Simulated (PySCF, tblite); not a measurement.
# C₆H₁₈BP: geometry, infrared bands and NMR shifts

Aim: predict the infrared bands and NMR shifts of C₆H₁₈BP (`[BH3-][P+](C)(C)CCCC`).

Computed with tblite 0.8.0 and PySCF 2.14.0, with density-fitted response routines of our own, on a single molecule in the gas phase. Atoms are numbered from 0 throughout.

### 1 Starting geometry

26 atoms, charge 0, multiplicity 1; geometry from: force field or distance geometry start.

Bonds of the start (Å): B0–P1 1.89, P1–C2 1.80, P1–C3 1.79, P1–C4 1.85, C4–C5 1.53, C5–C6 1.51, C6–C7 1.51, B0–H8 1.19, B0–H9 1.16, B0–H10 1.20, C2–H11 1.12, C2–H12 1.10, C2–H13 1.13, C3–H14 1.09, C3–H15 1.14, C3–H16 1.11, C4–H17 1.10, C4–H18 1.11, C5–H19 1.10, C5–H20 1.13, C6–H21 1.11, C6–H22 1.10, C7–H23 1.08, C7–H24 1.12, C7–H25 1.13.

### 2 Geometry optimisation with GFN2-xTB

Job settings and geometry (Å):

```
{"job": {"kind": "relax", "xc": "GFN2-xTB", "basis": "xTB"}, "charge": 0, "multiplicity": 1}
B     -1.248300    -1.279300    -1.364400
P     -1.500300     0.075000    -0.074600
C     -3.045400    -0.292800     0.768900
C     -1.525800     1.739100    -0.738900
C     -0.074600    -0.014900     1.098900
C      1.133100    -0.009700     0.161800
C      2.453300    -0.070400     0.901900
C      3.633700    -0.062600    -0.041600
H     -0.646700    -2.152600    -0.821300
H     -0.618800    -0.945000    -2.277200
H     -2.323200    -1.708700    -1.678400
H     -2.993200    -1.283000     1.291400
H     -3.280600     0.495000     1.499100
H     -3.826700    -0.356600    -0.044800
H     -2.505900     1.903100    -1.184500
H     -1.479600     2.446400     0.150300
H     -0.678100     1.966200    -1.414100
H     -0.131300    -0.943000     1.692600
H     -0.109300     0.874400     1.764800
H      0.972500    -0.876700    -0.500900
H      1.052000     0.949700    -0.423600
H      2.496700     0.853100     1.524200
H      2.459000    -0.990800     1.511300
H      3.883700     0.941100    -0.362900
H      4.475900    -0.513000     0.537300
H      3.407000    -0.721300    -0.932200
```

Started as:

```bash
OMP_NUM_THREADS=1 python probes_run.py task.json out
```

The driver reads the jobs from task.json and runs them one after another.

**Question.** This job is followed by: GFN2-xTB harmonic vibrations, gas phase; GIAO PBE0/pcSseg-1 NMR shielding, non-relativistic, gas phase. Predict these results of the whole session: strongest single infrared mode (GFN2-xTB); zero-point energy (GFN2-xTB); ¹³C shifts against TMS (PBE0/pcSseg-1, means over atoms taken as alike); ¹H shifts against TMS (PBE0/pcSseg-1, means over atoms taken as alike); ¹¹B shifts against BF3·OEt2 (PBE0/pcSseg-1); ³¹P shifts against H3PO4 (PBE0/pcSseg-1); surface potential, least and greatest.

As calculated:

| quantity | value |
| --- | --- |
| strongest single infrared mode (GFN2-xTB) | 2416 cm⁻¹, 218 km/mol |
| zero-point energy (GFN2-xTB) | 141.2 kcal/mol |
| ¹³C shifts against TMS (PBE0/pcSseg-1, means over atoms taken as alike) | 36.3, 30.3, 29.9, 16.9, 16.3 ppm |
| ¹H shifts against TMS (PBE0/pcSseg-1, means over atoms taken as alike) | 1.40, 1.39, 1.32, 1.20, 1.10, 0.60 ppm |
| ¹¹B shifts against BF3·OEt2 (PBE0/pcSseg-1) | -50.2 ppm |
| ³¹P shifts against H3PO4 (PBE0/pcSseg-1) | -11.4 ppm |
| surface potential, least and greatest | -1.56 V and 1.19 V |

**Reading.** Over 114 steps the energy fell by 0.822 eV; of the close pairs, C3–H15 changed most, 1.137 to 1.089 Å. No mode is imaginary among the 72: a minimum at this level. The strongest single mode, at 2416 cm⁻¹, moves mainly H10. Unscaled tight-binding wavenumbers are off by several per cent, some by more. Its intensities can rank the bands wrongly. At PBE0/pcSseg-1: The largest span, 74 ppm, is at P1, where the paramagnetic term is -640 ppm.

Wall time with 26 atoms in the input: PBE0/pcSseg-1 NMR shielding in PySCF, 60 s, on one thread of Arm Neoverse V1. The hosts were shared, so the times are rough.
